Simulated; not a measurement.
# PdS2: magnetic order and moments, part 3 of 4

Aim, for PdS2: relax the cell, then find which magnetic order is lowest.

DFT PBE, scalar-relativistic, plane waves, PAW for the base; runs at other levels say so in their headings and inputs. The steps go on from the part before. Steps at another level of theory say so in their titles or inputs.

### Step 5. Relaxing again on a mesh for the new cell

File input.yaml:

```yaml
crystal:
  lattice:
    - [3.5546698713, 0.0, 0.0]
    - [-1.7773349356, 3.0784344106, 0.0]
    - [0.0, 0.0, 6.4059666827]
  atoms:
    - { symbol: Pd, position: [0.0, 0.0, 0.0] }
    - { symbol: S, position: [0.3333333333, 0.6666666667, 0.1935044698] }
    - { symbol: S, position: [0.6666666667, 0.3333333333, 0.8064955302] }
basis:
  ecutwfc: 420
kpoints:
  mp_grid: { grid: [12, 12, 4] }
hamiltonian:
  xc: pbe
scf:
  occupations: { method: gaussian, width: 0.02 }
output:
  forces: true
  stress: true
  eigenvalues: true
  write_density: true
  write_potential: true
  elf: true
  volumetric_format: npy
relax:
  adjacent_minimum: "off"
  f_tol: 0.01
  max_steps: 80
  cell: { stress_tol: 0.05 }
```

The run is started by

```bash
dft run input.yaml --threads 1 --pin off --max-ram 2560MiB --backend cpu --events-out ev --progress --plain --runs-dir out
```

Standard output (excerpt; [...] marks lines left out):

```text
Warning: RAYON_NUM_THREADS=1 ignored (pool sized by the plan → 1); use --threads N
[...]
Pseudopotentials: kind: paw
Pseudopotential: Pd, paw, valence charge 18, recommended cutoff 420 eV (normal), Pd.paw
Pseudopotential: S, paw, valence charge 6, recommended cutoff 420 eV (normal), S.paw
Functional definition: PBE
[...]
Crystal: 3 atoms, lattice volume = 70.099 Å³
[...]
  F+E_penalty+E_count = -8777.51826729 eV   max|allowed force component| = 5.881e-4 eV/Å   (the final SCF, on the basis selected at the relaxed cell)
  cell:  # Å, volume = 70.0993 Å³
    - [3.554669871292517, -2.88673513353145e-11, 0.0]
    - [-1.7773349356212584, 3.078434410620914, 0.0]
    - [0.0, 0.0, 6.4059666827]
  atoms:
    - { symbol: Pd, position: [0.0, 0.0, 0.0] }
    - { symbol: S, position: [0.33333333333333337, 0.6666666666666667, 0.19350446980000002] }
    - { symbol: S, position: [0.6666666666666667, 0.33333333333333337, 0.8064955302000001] }
```

Run time: 13 s. Hardware: 1 thread of Arm Neoverse V1, shared host; peak memory 0.37 GiB.

Relaxation path:

```csv
step,energy from step 1 (eV/cell),largest force component (eV/Å),pressure (GPa),volume (Å³)
1,0.0000,0.0006,0.00,70.10
2,0.0000,0.0006,0.00,70.10
```

Step 1 is the start. Step 2 repeats the geometry before it on a plane-wave basis chosen anew for that cell, so its energy need not be comparable with the rows above.

|  | before | after | change |
| --- | --- | --- | --- |
| a (Å) | 3.555 | 3.555 | 0.0 % |
| b (Å) | 3.555 | 3.555 | 0.0 % |
| c (Å) | 6.406 | 6.406 | 0.0 % |
| volume (Å³/atom) | 23.37 | 23.37 | 0.0 % |
| shortest distance (Å) | 2.398 | 2.398 | 0.0 % |
| space group (0.01 Å) | P-3m1 | P-3m1 | same |

Forces and stress were held to the start's 12 operations: a distortion of lower symmetry was not tested.

Density in a lattice plane of the grid's cell (edges 3.55 and 6.41 Å, at 0.000 of the third edge), which holds Pd.

Values in e/Å³, 12 rows by 6 columns:
```
 7.68  1.98  0.33  0.26  0.33  1.98
 0.54  0.32  0.32  0.40  0.32  0.32
 0.08  0.10  0.21  0.32  0.21  0.10
 0.02  0.03  0.08  0.12  0.08  0.03
 0.01  0.01  0.02  0.03  0.02  0.01
 0.00  0.00  0.01  0.01  0.01  0.00
 0.01  0.01  0.02  0.03  0.02  0.01
 0.02  0.03  0.08  0.12  0.08  0.03
 0.08  0.10  0.21  0.32  0.21  0.10
 0.54  0.32  0.32  0.40  0.32  0.32
 7.68  1.98  0.33  0.26  0.33  1.98
13.87  6.00  0.34  0.18  0.34  6.00
```
Columns run along the first of these edges and rows up along the second, over one cell in 6 and 12 even steps from the bottom left corner. Atoms in the plane (fractional): Pd at (0.00, 0.00).

ELF in the same plane.

Ten even steps from '0' (0.00) to '9' (0.73):
```
56653233323566
87533566653357
54335789875334
22236899986322
11136899986311
00125799975210
00013678763100
00001244421000
00000000000000
00000000000000
00000000000000
00001244421000
00013678763100
00125799975210
11136899986311
22236899986322
54335789875334
87533566653357
56653233323566
25763221223675
```
Columns run along the first of these edges and rows up along the second, over one cell in 14 and 20 even steps from the bottom left corner. Atoms in the plane (fractional): Pd at (0.00, 0.00).

Both are smooth fields of the valence electrons: close to the nuclei they are not physical.

Maxima of ELF outside the ion cores: 0.95 beside S, off the lines to its neighbours, 0.9 Å from S; 0.88 in the shell around S, 0.7 Å from S.

### Step 6. Start: large parallel starting moments

File input.yaml:

```yaml
crystal:
  lattice:
    - [3.5546698713, 0.0, 0.0]
    - [-1.7773349356, 3.0784344106, 0.0]
    - [0.0, 0.0, 6.4059666827]
  atoms:
    - { symbol: Pd, position: [0.0, 0.0, 0.0], spin: 2.5 }
    - { symbol: S, position: [0.3333333333, 0.6666666667, 0.1935044698] }
    - { symbol: S, position: [0.6666666667, 0.3333333333, 0.8064955302] }
basis:
  ecutwfc: 420
kpoints:
  mp_grid: { grid: [12, 12, 4] }
hamiltonian:
  xc: pbe
scf:
  occupations: { method: gaussian, width: 0.02 }
output:
  forces: true
  stress: true
  eigenvalues: true
  populations: true
magnetization:
  spin_polarized: true
```

The run is started by

```bash
dft run input.yaml --threads 1 --pin off --max-ram 2560MiB --backend cpu --events-out ev --progress --plain --runs-dir out
```

Standard output (excerpt; [...] marks lines left out):

```text
Warning: RAYON_NUM_THREADS=1 ignored (pool sized by the plan → 1); use --threads N
[...]
[... 4 set-up lines as earlier in the session ...]
[...]
Crystal: 3 atoms, lattice volume = 70.099 Å³
Basis set: ecut = 420 eV, 1335 PW (Γ), exchange–correlation on 48×48×90 points (8 copies of the dense FFT grid, shifted against one another)
[...]
WARN: the starting moments were not kept: the SCF closed with an absolute magnetisation of 7.0e-6 μB, where they sum to 2.5 μB in size (1 site). That is at most 0.1 of that sum. Measured as dr2_m measures the in/out step, that magnetisation stands 6.5e-12 eV from none, at or under the [...]
       -0.004957       0.000000       0.000000
        0.000000      -0.004957      -0.000000
        0.000000      -0.000000       0.004932
  P = ⅓ Tr σ = -0.0017 GPa (-0.017 kbar)
--- Band table (eV; the first three rows and the last of 138) ---
  k-point 0 ↑: bands = ["-79.2890", "-45.0021", "-45.0021", "-44.9144", "-7.7523", "-5.8831", "0.6224", "0.6224", "0.7581", "2.7931", "2.7931", "4.6526", "5.6190", "5.7090", "5.7090", "8.2545", "8.2545", "11.7438", "12.0807", "14.8604", "14.8604"]
[...]
--- Löwdin populations: 3 sites ---
  site symbol       q [e]    m [muB]
     0     Pd     16.7961    -0.0000
     1      S      6.4637     0.0000
     2      S      6.4637     0.0000
  spilling = 0.009218 (of n_electrons = 30.000000)
```

It took 21 s on 1 thread of Arm Neoverse V1, shared host; peak memory 0.42 GiB.

Result: -2925.8394 eV/atom at zero smearing, pressure 0.00 GPa and a gap of 0.91 eV on the mesh. The moments have vanished. The log warns that the starting moments were lost.

### Step 7. Start: antiferromagnetic, doubled cell, propagation vector (0, 0, 1/2)

File input.yaml:

```yaml
crystal:
  lattice:
    - [3.5546698713, 0.0, 0.0]
    - [-1.7773349356, 3.0784344106, 0.0]
    - [0.0, 0.0, 12.8119333654]
  atoms:
    - { symbol: Pd, position: [0.0, 0.0, 0.0], spin: 1.0 }
    - { symbol: S, position: [0.3333333333, 0.6666666667, 0.0967522349] }
    - { symbol: S, position: [0.6666666667, 0.3333333333, 0.4032477651] }
    - { symbol: Pd, position: [0.0, 0.0, 0.5], spin: -1.0 }
    - { symbol: S, position: [0.3333333333, 0.6666666667, 0.5967522349] }
    - { symbol: S, position: [0.6666666667, 0.3333333333, 0.9032477651] }
basis:
  ecutwfc: 420
kpoints:
  mp_grid: { grid: [12, 12, 2] }
hamiltonian:
  xc: pbe
scf:
  occupations: { method: gaussian, width: 0.02 }
output:
  forces: true
  stress: true
  eigenvalues: true
  populations: true
magnetization:
  spin_polarized: true
```

The run is started by

```bash
dft run input.yaml --threads 1 --pin off --max-ram 2560MiB --backend cpu --events-out ev --progress --plain --runs-dir out
```

Standard output (excerpt; [...] marks lines left out):

```text
Warning: RAYON_NUM_THREADS=1 ignored (pool sized by the plan → 1); use --threads N
[...]
[... 4 set-up lines as earlier in the session ...]
[...]
Crystal: 6 atoms, lattice volume = 140.199 Å³
Basis set: ecut = 420 eV, 2725 PW (Γ), exchange–correlation on 48×48×180 points (8 copies of the dense FFT grid, shifted against one another)
[...]
WARN: the starting moments were not kept: the SCF closed with an absolute magnetisation of 8.6e-6 μB, where they sum to 2 μB in size (2 sites). That is at most 0.1 of that sum. Measured as dr2_m measures the in/out step, that magnetisation stands 4.2e-12 eV from none, at or under the [...]
  atom   6  S     -0.00000000     0.00000000    -0.00058837
[...]
--- Stress (GPa, compression-positive) ---
       -0.004978       0.000000      -0.000000
        0.000000      -0.004978      -0.000000
       -0.000000      -0.000000       0.004878
  P = ⅓ Tr σ = -0.0017 GPa (-0.017 kbar)
--- Band table (eV; the first three rows and the last of 76) ---
[...]
--- Löwdin populations: 6 sites ---
  site symbol       q [e]    m [muB]
     0     Pd     16.7961    -0.0000
     1      S      6.4637     0.0000
     2      S      6.4637    -0.0000
     3     Pd     16.7961     0.0000
     4      S      6.4637    -0.0000
     5      S      6.4637     0.0000
  spilling = 0.009218 (of n_electrons = 60.000000)
```

It took 23 s on 1 thread of Arm Neoverse V1, shared host; peak memory 0.53 GiB.

Result: -2925.8394 eV/atom at zero smearing, pressure 0.00 GPa and a gap of 0.91 eV on the mesh. The moments have vanished. The log warns that the starting moments were lost.

### Step 8. Which state is lowest

All runs keep the base geometry. A propagation vector, in units of the reciprocal vectors, doubles the cell. Energies are extrapolated to zero smearing. Site moments are spin moments in atom-centred spheres that scale with the neighbour distance.

| start | ends | energy above the lowest (meV/atom) | site moments (μB) | gap on the mesh (eV) | pressure (GPa) | CPU time |
| --- | --- | --- | --- | --- | --- | --- |
| no spin | non-magnetic (imposed) | 0.00 | none | 0.91 | 0.0 | 13 s |
| large parallel starting moments | non-magnetic | 0.00 | none over 0.05 | 0.91 | 0.0 | 21 s |
| antiferromagnetic, doubled cell, propagation vector (0, 0, 1/2) | non-magnetic | 0.00 | none over 0.05 | 0.91 | 0.0 | 23 s |

(Continued in part 4 of 4.)
